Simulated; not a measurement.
# SnP2: one candidate structure, part 3 of 3

Where does SnP2 go from the start given, marcasite type (Pnnm, No. 58)?

DFT PBE, scalar-relativistic, plane waves, PAW. The steps go on from the part before.

### Step 4. Relaxing cell and atoms

Input file input.yaml:

```yaml
crystal:
  lattice:
    - [5.144035114, 0.0, 0.0]
    - [0.0, 6.4154375681, 0.0]
    - [0.0, 0.0, 4.0740601163]
  atoms:
    - { symbol: Sn, position: [0.0, 0.0, 0.0] }
    - { symbol: Sn, position: [0.5, 0.5, 0.5] }
    - { symbol: P, position: [0.1683517883, 0.4028527085, 0.0] }
    - { symbol: P, position: [0.8316482117, 0.5971472915, 0.0] }
    - { symbol: P, position: [0.6683517883, 0.0971472915, 0.5] }
    - { symbol: P, position: [0.3316482117, 0.9028527085, 0.5] }
basis:
  ecutwfc: 420
kpoints:
  mp_grid: { grid: [8, 6, 10] }
hamiltonian:
  xc: pbe
scf:
  occupations: { method: gaussian, width: 0.1 }
output:
  forces: true
  stress: true
  eigenvalues: true
relax:
  adjacent_minimum: "off"
  f_tol: 0.01
  max_steps: 80
  cell: { stress_tol: 0.05 }
```

What it wrote:

```text
Warning: RAYON_NUM_THREADS=1 ignored (pool sized by the plan → 1); use --threads N
Engine: dft, x86_64-unknown-linux-gnu
Pseudopotentials: kind: paw
Pseudopotential: Sn, paw, valence charge 14, recommended cutoff 420 eV (normal), Sn.paw
Pseudopotential: P, paw, valence charge 5, recommended cutoff 420 eV (normal), P.paw
Functional definition: PBE
  parameter kappa = 0.804
  parameter beta = 0.06672455060314922
  exchange = pbe_x(kappa = kappa, mu = beta*pi^2/3)
  correlation = pbe_c(beta = beta)
Crystal: 6 atoms, lattice volume = 134.449 Å³
Basis set: ecut = 420 eV, 2641 PW (Γ), exchange–correlation on 72×90×60 points (8 copies of the dense FFT grid, shifted against one another)
Bands: 30, of which v1, the nominal top of the filled ones, is band 24 counted from 1 (23 counted from 0)
Symmetry: 8 space group operations
Space group: Pnnm (ITA 58), of the structure as read, at distance tolerance 5.1e-5 Å
k-points: 120 of 480
Non-local potential: Sn, projectors of the file, l = 0: 2, l = 1: 2, l = 2: 2, l = 3: 2
Non-local potential: P, projectors of the file, l = 0: 2, l = 1: 2, l = 2: 2
PAW form: soft (Blöchl's): semilocal exchange-correlation on the pseudo side does not see the compensation charge
PAW one-centre angular grid: Sn, 590 points (default); XC on 64 Gauss nodes
PAW one-centre angular grid: P, 110 points (default); XC on 64 Gauss nodes
Initial density: superposition of atomic densities (neutral atoms: chi_scale 0, normalization atom), corrected by the library's trained network
Initial wavefunctions: pseudopotential atomic-orbital guess
Functional: x = pbe(κ = 0.804, μ = 0.2195149727645171), c = pbe(β = 0.06672455060314922)
SCF iter   1: F=—  HF=-15070.998330 eV  |F-HF|=—  |Δ(HF+E_count)|=         —  Δρ=1.98e-3  dr2=6.65e-3  ethr=1.77e-3  ⟨swp⟩=8.3  Hψ=19401  notcnv=0
preconditioner: auto → Kerker (q_TF=auto, 2.298 Å⁻¹)  [metal: Δε(μ)=0.004 eV  Ē_g=14.790 eV  σ=0.100 eV  W_gap=0.02  n_scr=28 (ndim 8)  ℏωp=22.2 eV  f_vac=0.000  D(μ)=2.43/eV (n_scr^D=10)]
SCF iter   2: F=—  HF=-15070.996206 eV  |F-HF|=—  |Δ(HF+E_count)|=   2.12e-3  Δρ=1.01e-3  dr2=1.77e-3  ethr=1.39e-5  ⟨swp⟩=3.3  Hψ=8443  notcnv=0  defer=6
SCF iter   3: F=—  HF=-15070.995967 eV  |F-HF|=—  |Δ(HF+E_count)|=   2.39e-4  Δρ=4.27e-4  dr2=4.27e-4  ethr=3.68e-6  ⟨swp⟩=2.4  Hψ=6446  notcnv=0  defer=6
SCF iter   4: F=—  HF=-15070.995882 eV  |F-HF|=—  |Δ(HF+E_count)|=   8.49e-5  Δρ=1.83e-4  dr2=9.41e-5  ethr=8.90e-7  ⟨swp⟩=2.5  Hψ=6474  notcnv=0  defer=6
SCF iter   5: F=—  HF=-15070.995869 eV  |F-HF|=—  |Δ(HF+E_count)|=   1.36e-5  Δρ=5.90e-5  dr2=5.79e-6  ethr=1.96e-7  ⟨swp⟩=2.1  Hψ=6056  notcnv=0  defer=6
SCF iter   6: F=—  HF=-15070.995873 eV  |F-HF|=—  |Δ(HF+E_count)|=   4.15e-6  Δρ=2.74e-5  dr2=1.23e-6  ethr=1.21e-8  ⟨swp⟩=2.1  Hψ=5310  notcnv=0  defer=6
SCF iter   7: F=-15070.995873 eV  HF=-15070.995873 eV  |F-HF|=6.36e-8  |Δ(HF+E_count)|=   9.02e-8  Δρ=6.29e-6  dr2=9.37e-8  ethr=2.08e-10  ⟨swp⟩=9.4  Hψ=20579  notcnv=0
SCF 1 converged in 7 iterations: F = -15070.995873 eV  dr2 = 9.37e-8
relax step   1: F+E_penalty+E_count = -15070.99587270 eV  Δ(F+E_penalty+E_count) = +0.000e0 eV  max|allowed force component| = 4.867e-2 eV/Å  Δτ_max = 0.0000 Å  P = +0.076 GPa  Ω = 134.449 Å³  (7 SCF iters, dr2 threshold 1.00e-7 eV, accepted)
Crystal: 6 atoms, lattice volume = 134.279 Å³
Basis set: ecut = 420 eV, 2645 PW (Γ), exchange–correlation on 72×90×60 points (8 copies of the dense FFT grid, shifted against one another)
Initial density: handed on by an earlier stage of this run
Initial wavefunctions: those handed on with the density
iter 1 solved again at ethr=1.45e-6 eV; its pass at ethr=3.10e-3 eV (dr2=6.95e-4 eV) is discarded
SCF iter   1: F=—  HF=-15071.001884 eV  |F-HF|=—  |Δ(HF+E_count)|=         —  Δρ=7.89e-4  dr2=6.57e-4  ethr=1.45e-6  ⟨swp⟩=3.5  Hψ=25053  notcnv=0
preconditioner: auto → Kerker (q_TF=auto, 2.298 Å⁻¹)  [metal: Δε(μ)=0.006 eV  Ē_g=14.777 eV  σ=0.100 eV  W_gap=0.04  n_scr=32 (ndim 8)  ℏωp=22.2 eV  f_vac=0.000  D(μ)=2.39/eV (n_scr^D=10)]
SCF iter   2: F=—  HF=-15071.001863 eV  |F-HF|=—  |Δ(HF+E_count)|=   2.04e-5  Δρ=4.88e-4  dr2=2.82e-4  ethr=1.37e-6  ⟨swp⟩=1.1  Hψ=3609  notcnv=0
SCF iter   3: F=—  HF=-15071.001847 eV  |F-HF|=—  |Δ(HF+E_count)|=   1.61e-5  Δρ=7.02e-5  dr2=7.26e-6  ethr=5.88e-7  ⟨swp⟩=2.3  Hψ=5285  notcnv=0
SCF iter   4: F=-15071.001851 eV  HF=-15071.001850 eV  |F-HF|=2.80e-7  |Δ(HF+E_count)|=   3.27e-6  Δρ=1.45e-5  dr2=5.09e-7  ethr=1.25e-9  ⟨swp⟩=6.7  Hψ=19749  notcnv=0
SCF 2 converged in 4 iterations: F = -15071.001851 eV  dr2 = 5.09e-7
relax step   2: F+E_penalty+E_count = -15071.00185074 eV  Δ(F+E_penalty+E_count) = -5.978e-3 eV  max|allowed force component| = 2.947e-2 eV/Å  Δτ_max = 0.0119 Å  P = -0.054 GPa  Ω = 134.279 Å³  energy of the carried Pulay correction = +3.439e-5 eV  (4 SCF iters, dr2 threshold 6.00e-7 eV, accepted)
Crystal: 6 atoms, lattice volume = 133.323 Å³
Basis set: ecut = 420 eV, 2629 PW (Γ), exchange–correlation on 72×90×60 points (8 copies of the dense FFT grid, shifted against one another)
iter 1 solved again at ethr=2.96e-6 eV; its pass at ethr=3.10e-3 eV (dr2=1.42e-3 eV) is discarded
SCF iter   1: F=—  HF=-15070.999285 eV  |F-HF|=—  |Δ(HF+E_count)|=         —  Δρ=1.17e-3  dr2=1.44e-3  ethr=2.96e-6  ⟨swp⟩=2.8  Hψ=23107  notcnv=0
preconditioner: auto → Kerker (q_TF=auto, 2.301 Å⁻¹)  [metal: Δε(μ)=0.008 eV  Ē_g=14.801 eV  σ=0.100 eV  W_gap=0.04  n_scr=32 (ndim 8)  ℏωp=22.3 eV  f_vac=0.000  D(μ)=2.08/eV (n_scr^D=10)]
SCF iter   2: F=—  HF=-15070.999166 eV  |F-HF|=—  |Δ(HF+E_count)|=   1.18e-4  Δρ=7.15e-4  dr2=5.87e-4  ethr=2.96e-6  ⟨swp⟩=1.0  Hψ=3600  notcnv=0
SCF iter   3: F=—  HF=-15070.999106 eV  |F-HF|=—  |Δ(HF+E_count)|=   6.03e-5  Δρ=7.81e-5  dr2=8.99e-6  ethr=1.22e-6  ⟨swp⟩=2.0  Hψ=5029  notcnv=0
SCF iter   4: F=—  HF=-15070.999103 eV  |F-HF|=—  |Δ(HF+E_count)|=   3.12e-6  Δρ=2.64e-5  dr2=1.46e-6  ethr=1.87e-8  ⟨swp⟩=2.2  Hψ=6677  notcnv=0
SCF iter   5: F=-15070.999103 eV  HF=-15070.999103 eV  |F-HF|=7.91e-8  |Δ(HF+E_count)|=   2.48e-7  Δρ=1.07e-5  dr2=3.15e-7  ethr=6.84e-10  ⟨swp⟩=8.6  Hψ=17888  notcnv=0
SCF 3 converged in 5 iterations: F = -15070.999103 eV  dr2 = 3.15e-7
relax step   3: F+E_penalty+E_count = -15070.99910329 eV  Δ(F+E_penalty+E_count) = +2.747e-3 eV  max|allowed force component| = 9.932e-2 eV/Å  Δτ_max = 0.0044 Å  P = +0.400 GPa  Ω = 133.323 Å³  energy of the carried Pulay correction = +2.285e-4 eV  (5 SCF iters, dr2 threshold 3.28e-7 eV, rejected (line search))
Crystal: 6 atoms, lattice volume = 134.090 Å³
Basis set: ecut = 420 eV, 2653 PW (Γ), exchange–correlation on 72×90×60 points (8 copies of the dense FFT grid, shifted against one another)
iter 1 solved again at ethr=1.83e-6 eV; its pass at ethr=3.10e-3 eV (dr2=8.76e-4 eV) is discarded
SCF iter   1: F=—  HF=-15071.003974 eV  |F-HF|=—  |Δ(HF+E_count)|=         —  Δρ=9.45e-4  dr2=9.00e-4  ethr=1.83e-6  ⟨swp⟩=2.6  Hψ=22405  notcnv=0
preconditioner: auto → Kerker (q_TF=auto, 2.299 Å⁻¹)  [metal: Δε(μ)=0.025 eV  Ē_g=14.784 eV  σ=0.100 eV  W_gap=0.14  n_scr=32 (ndim 8)  ℏωp=22.2 eV  f_vac=0.000  D(μ)=2.30/eV (n_scr^D=10)]
SCF iter   2: F=—  HF=-15071.003899 eV  |F-HF|=—  |Δ(HF+E_count)|=   7.54e-5  Δρ=5.80e-4  dr2=3.62e-4  ethr=1.83e-6  ⟨swp⟩=1.0  Hψ=3600  notcnv=0
SCF iter   3: F=—  HF=-15071.003863 eV  |F-HF|=—  |Δ(HF+E_count)|=   3.57e-5  Δρ=5.92e-5  dr2=4.83e-6  ethr=7.55e-7  ⟨swp⟩=2.1  Hψ=5037  notcnv=0
SCF iter   4: F=—  HF=-15071.003858 eV  |F-HF|=—  |Δ(HF+E_count)|=   5.66e-6  Δρ=1.81e-5  dr2=6.57e-7  ethr=1.01e-8  ⟨swp⟩=2.2  Hψ=6331  notcnv=0
SCF iter   5: F=—  HF=-15071.003857 eV  |F-HF|=—  |Δ(HF+E_count)|=   4.58e-7  Δρ=6.35e-6  dr2=1.02e-7  ethr=1.37e-9  ⟨swp⟩=2.9  Hψ=6003  notcnv=0
SCF iter   6: F=—  HF=-15071.003857 eV  |F-HF|=—  |Δ(HF+E_count)|=   7.42e-8  Δρ=1.79e-6  dr2=7.93e-9  ethr=2.12e-10  ⟨swp⟩=2.0  Hψ=5278  notcnv=0
SCF iter   7: F=—  HF=-15071.003857 eV  |F-HF|=—  |Δ(HF+E_count)|=   5.29e-9  Δρ=6.08e-7  dr2=7.02e-10  ethr=1.65e-11  ⟨swp⟩=2.5  Hψ=7044  notcnv=0
SCF iter   8: F=—  HF=-15071.003857 eV  |F-HF|=—  |Δ(HF+E_count)|=  3.24e-10  Δρ=2.02e-7  dr2=7.11e-11  ethr=1.46e-12  ⟨swp⟩=2.1  Hψ=6549  notcnv=0
SCF iter   9: F=-15071.003857 eV  HF=-15071.003857 eV  |F-HF|=3.64e-12  |Δ(HF+E_count)|=  1.82e-11  Δρ=4.60e-8  dr2=4.99e-12  ethr=1.00e-12  ⟨swp⟩=6.3  Hψ=14939  notcnv=0
SCF 4 converged in 9 iterations: F = -15071.003857 eV  dr2 = 4.99e-12
relax step   4: F+E_penalty+E_count = -15071.00385726 eV  Δ(F+E_penalty+E_count) = -2.007e-3 eV  max|allowed force component| = 1.432e-2 eV/Å  Δτ_max = 0.0049 Å  P = +0.026 GPa  Ω = 134.090 Å³  energy of the carried Pulay correction = +7.275e-5 eV  (9 SCF iters, accepted)
Crystal: 6 atoms, lattice volume = 134.182 Å³
iter 1 solved again at ethr=1.13e-7 eV; its pass at ethr=3.10e-3 eV (dr2=5.41e-5 eV) is discarded
SCF iter   1: F=—  HF=-15071.004140 eV  |F-HF|=—  |Δ(HF+E_count)|=         —  Δρ=2.42e-4  dr2=5.54e-5  ethr=1.13e-7  ⟨swp⟩=4.0  Hψ=21541  notcnv=0
preconditioner: auto → Kerker (q_TF=auto, 2.299 Å⁻¹)  [metal: Δε(μ)=0.003 eV  Ē_g=14.779 eV  σ=0.100 eV  W_gap=0.02  n_scr=32 (ndim 8)  ℏωp=22.2 eV  f_vac=0.000  D(μ)=2.24/eV (n_scr^D=10)]
SCF iter   2: F=—  HF=-15071.004130 eV  |F-HF|=—  |Δ(HF+E_count)|=   9.79e-6  Δρ=1.48e-4  dr2=2.16e-5  ethr=1.13e-7  ⟨swp⟩=1.0  Hψ=3600  notcnv=0
SCF iter   3: F=—  HF=-15071.004130 eV  |F-HF|=—  |Δ(HF+E_count)|=   7.57e-7  Δρ=1.14e-5  dr2=1.78e-7  ethr=4.49e-8  ⟨swp⟩=2.5  Hψ=5451  notcnv=0
SCF iter   4: F=-15071.004130 eV  HF=-15071.004130 eV  |F-HF|=2.68e-9  |Δ(HF+E_count)|=   7.24e-8  Δρ=2.71e-6  dr2=1.10e-8  ethr=1.91e-10  ⟨swp⟩=9.6  Hψ=18058  notcnv=0
SCF 5 converged in 4 iterations: F = -15071.004130 eV  dr2 = 1.10e-8
relax step   5: F+E_penalty+E_count = -15071.00412958 eV  Δ(F+E_penalty+E_count) = -2.723e-4 eV  max|allowed force component| = 8.589e-3 eV/Å  Δτ_max = 0.0004 Å  P = -0.018 GPa  Ω = 134.182 Å³  energy of the carried Pulay correction = +5.407e-5 eV  (4 SCF iters, dr2 threshold 9.16e-8 eV, accepted)
Basis set: ecut = 420 eV, 2653 PW (Γ), exchange–correlation on 72×90×54 points (8 copies of the dense FFT grid, shifted against one another)
Initial wavefunctions: pseudopotential atomic-orbital guess (no wavefunctions were taken with the density)
iter 1 solved again at ethr=8.64e-7 eV; its pass at ethr=3.10e-3 eV (dr2=4.15e-4 eV) is discarded
SCF iter   1: F=—  HF=-15071.004138 eV  |F-HF|=—  |Δ(HF+E_count)|=         —  Δρ=1.91e-5  dr2=8.00e-8  ethr=8.64e-7  ⟨swp⟩=4.1  Hψ=28455  notcnv=0
eigensolver tolerance schedule: the retry pair's looser diagonalisation over-reported the residual by 5187.39 of it (diagonalisation noise at an unbounded share of the residual, at the tolerance the schedule requests for it); recorded, not acted on — ethr = c·dr2/N_el stays at c = 1.0e-1
preconditioner: auto → Kerker (q_TF=auto, 2.299 Å⁻¹)  [metal: Δε(μ)=0.004 eV  Ē_g=14.779 eV  σ=0.100 eV  W_gap=0.02  n_scr=32 (ndim 8)  ℏωp=22.2 eV  f_vac=0.000  D(μ)=2.24/eV (n_scr^D=10)]
SCF iter   2: F=—  HF=-15071.004130 eV  |F-HF|=—  |Δ(HF+E_count)|=   8.33e-6  Δρ=1.03e-5  dr2=2.33e-8  ethr=1.67e-10  ⟨swp⟩=4.2  Hψ=9695  notcnv=0
SCF iter   3: F=—  HF=-15071.004130 eV  |F-HF|=—  |Δ(HF+E_count)|=   1.17e-7  Δρ=3.11e-6  dr2=3.33e-9  ethr=4.85e-11  ⟨swp⟩=2.1  Hψ=6583  notcnv=0
SCF iter   4: F=—  HF=-15071.004130 eV  |F-HF|=—  |Δ(HF+E_count)|=   1.09e-8  Δρ=6.13e-7  dr2=4.82e-10  ethr=6.93e-12  ⟨swp⟩=2.1  Hψ=5781  notcnv=0
SCF iter   5: F=-15071.004130 eV  HF=-15071.004130 eV  |F-HF|=2.91e-11  |Δ(HF+E_count)|=  1.46e-10  Δρ=1.75e-7  dr2=5.72e-11  ethr=1.00e-12  ⟨swp⟩=6.6  Hψ=19094  notcnv=0
SCF 6 converged in 5 iterations: F = -15071.004130 eV  dr2 = 5.72e-11
relax step   6: F+E_penalty+E_count = -15071.00413001 eV  Δ(F+E_penalty+E_count) = -4.287e-7 eV  max|allowed force component| = 8.673e-3 eV/Å  Δτ_max = 0.0000 Å  P = -0.017 GPa  Ω = 134.182 Å³  stress off target by 3.89e-2 GPa  SCF on the basis re-selected at this cell (its energy is not comparable with the rows above)  (5 SCF iters)
basis re-selected at this cell: Δ(F+E_penalty+E_count) = -4.287e-7 eV, ΔP = +0.001 GPa vs the last step (what re-selecting the basis moved, of the pressure what is left beyond the Pulay correction that the steps carried, after the strain that the cell walked since its last selection, with what the two solves' SCF thresholds leave and, on support functions, any second-order correction that the steps lacked; it is no measure of the basis error at this ecutwfc). The dense FFT grid was sized anew with the basis: this SCF ran on 36×45×27 points, the steps before it on 36×45×30, so part of this shift can come from that change (see relax.cell in the input reference). This SCF's stress stands 3.89e-2 GPa from its target on what of the cell is left free (relax.cell.stress_tol is 5.00e-2 GPa) and its largest allowed force component is 8.67e-3 eV/Å (relax.f_tol is 1.00e-2 eV/Å): within both
SCF converged after 5 iterations
Free energy (F): -15071.004130 eV
Harris-Foulkes:  -15071.004130 eV  (|F-HF|=2.91e-11)
Internal energy: -15070.992914 eV  (E = F + TS)
E sigma→0 (E₀):  -15070.998522 eV
Entropy (-TS):   -0.011216 eV (-1.869 meV/atom)
Fermi energy:    8.349658 eV
--- Per-component energies (eV) ---
  E_band       = -192.340954
  E_kinetic    = 651.356846
  E_local      = -2419.435627  (includes V_loc(G=0)·N_el)
  E_nonlocal   = 72.461216
  E_hartree    = 1341.792948
  E_xc         = -1007.744204
  E_vxc        = -431.270931  (∫ρ·V_xc dr)
  E_paw        = -10555.457078  (= ΣΔE_a)
  E_vpaw       = -749.038661  (= ΣTr[D̂ρ^β])
  E_aug_tail   = 0.000012  (compensation charges beyond the density's cutoff)
  E_ewald      = -3153.967027
  E_smearing   = -0.011216  (= −TS)
  E_closure    = 0.000000  (closes the sum)
  Σ components = -15071.004130   (vs F -15071.004130, Δ=0.00e0)
--- Forces (eV/Å), atoms counted from 1 ---
  atom   1  Sn    -0.00000000     0.00000000    -0.00000000
  atom   2  Sn     0.00000000     0.00000000     0.00000000
  atom   3  P     -0.00867310    -0.00217564     0.00000000
  atom   4  P      0.00867310     0.00217564    -0.00000000
  atom   5  P     -0.00867310     0.00217564     0.00000000
  atom   6  P      0.00867310    -0.00217564    -0.00000000
  max |Σ_I F_I| component: 3.47e-18 eV/Å
--- Stress (GPa, compression-positive) ---
       -0.016095       0.000000      -0.000000
        0.000000      -0.038912       0.000000
       -0.000000       0.000000       0.004525
  P = ⅓ Tr σ = -0.0168 GPa (-0.168 kbar)
--- Band table (eV; the first three rows and the last of 120) ---
  k-point 0: bands = ["-13.3650", "-13.3460", "-13.3252", "-13.3230", "-13.3107", "-13.3048", "-13.3043", "-13.3003", "-13.2959", "-13.2955", "-5.2406", "-3.6705", "-0.8297", "-0.4395", "0.3410", "1.7227", "3.6824", "4.6628", "4.9055", "4.9097", "6.1807", "8.1460", "8.7414", "8.9081", "8.9978", "9.6641", "10.1157", "10.9879", "11.2448", "11.8324"]
  k-point 1: bands = ["-13.3625", "-13.3440", "-13.3273", "-13.3253", "-13.3102", "-13.3037", "-13.3031", "-13.3010", "-13.2965", "-13.2954", "-5.1780", "-3.6527", "-0.7685", "-0.3831", "0.3384", "1.6800", "3.7584", "4.1186", "4.8668", "5.3065", "5.8167", "8.0860", "8.3336", "8.3748", "8.7683", "9.9990", "10.2429", "11.3882", "11.5647", "11.6357"]
  k-point 2: bands = ["-13.3562", "-13.3396", "-13.3329", "-13.3312", "-13.3088", "-13.3030", "-13.3024", "-13.2991", "-13.2981", "-13.2932", "-4.9954", "-3.6187", "-0.5948", "-0.2295", "0.3180", "1.5310", "3.5296", "3.9748", "4.7352", "5.1025", "5.6507", "7.2364", "7.7058", "7.7460", "8.5397", "10.2504", "10.4031", "11.0886", "11.5638", "12.1227"]
  k-point 119: bands = ["-13.3502", "-13.3502", "-13.3365", "-13.3365", "-13.3071", "-13.3071", "-13.3033", "-13.3033", "-13.2806", "-13.2806", "-3.5871", "-3.5871", "-1.1219", "-1.1219", "0.7337", "0.7337", "3.0299", "3.0299", "5.1871", "5.1871", "5.8690", "5.8690", "7.2651", "7.2651", "9.3394", "9.3394", "11.6668", "11.6668", "11.7276", "11.7276"]
--- Relaxed structure (5 steps of the walk, 4 accepted, 1 SCFs on fresh bases) ---
  F+E_penalty+E_count = -15071.00413001 eV   max|allowed force component| = 8.673e-3 eV/Å   (the final SCF, on the basis selected at the relaxed cell)
  cell:  # Å, volume = 134.1818 Å³
    - [5.157635834433722, 1.3150253028106283e-32, 5.414810070396704e-33]
    - [1.6400476559136845e-32, 6.503550661206187, -1.5565267289215646e-18]
    - [4.288513055656176e-33, -9.884568899533889e-19, 4.000298312496734]
  atoms:
    - { symbol: Sn, position: [-9.660237240023685e-20, 1.5010121476075875e-35, -5.909123483112519e-36] }
    - { symbol: Sn, position: [0.49999999999999994, 0.5, 0.5] }
    - { symbol: P, position: [0.16593769904610797, 0.4012645222968415, -1.388290983108765e-19] }
    - { symbol: P, position: [0.8340623009538921, 0.5987354777031585, 1.3882909831087647e-19] }
    - { symbol: P, position: [0.6659376990461079, 0.09873547770315842, 0.5] }
    - { symbol: P, position: [0.33406230095389194, 0.9012645222968416, 0.5] }
```

It took 2.4 min on 1 thread of an x86-64 CPU, shared host; peak memory 0.7 GiB.

Step by step:

```csv
step,energy from step 1 (eV/cell),largest force component (eV/Å),pressure (GPa),volume (Å³)
1,0.0000,0.0487,0.08,134.45
2,-0.0060,0.0295,-0.05,134.28
3,-0.0032,0.0993,0.40,133.32
4,-0.0080,0.0143,0.03,134.09
5,-0.0083,0.0086,-0.02,134.18
6,-0.0083,0.0087,-0.02,134.18
```

Step 1 is the start. Step 6 repeats the geometry before it on a plane-wave basis chosen anew for that cell, so its energy need not be comparable with the rows above. The walk judges its steps with a correction for the finite basis (Pulay term) that this column leaves out, so accepted steps can climb here and lower ones be refused.

|  | before | after | change |
| --- | --- | --- | --- |
| a (Å) | 5.144 | 5.158 | +0.3 % |
| b (Å) | 6.415 | 6.504 | +1.4 % |
| c (Å) | 4.074 | 4.000 | -1.8 % |
| volume (Å³/atom) | 22.41 | 22.36 | -0.2 % |
| shortest distance (Å) | 2.134 | 2.140 | +0.3 % |
| space group (0.01 Å) | Pnnm | Pnnm | same |

Forces and stress were held to the start's 8 operations: a distortion of lower symmetry was not tested.

### Step 5. Results

This closing draws on all 3 parts. Changes of volume or cell count from the first structure of part 1.

Formation energies count from the elements, computed with the same settings in runs not shown here.

| quantity | value |
| --- | --- |
| cell | a = 5.158 Å, b = 6.504 Å, c = 4.000 Å, α = 90.00°, β = 90.00°, γ = 90.00° |
| space group | Pnnm (No. 58) |
| volume | 22.36 Å³/atom |
| gap on the mesh | none (metal) |
| formation energy from the elements | +0.020 eV/atom |

**Reading.** The space group stayed Pnnm, and from the first guess the volume went from 18.31 to 22.36 Å³/atom. The formation energy of +0.02 eV/atom is positive, so the elements lie lower than this structure; another structure of the compound can lie lower.
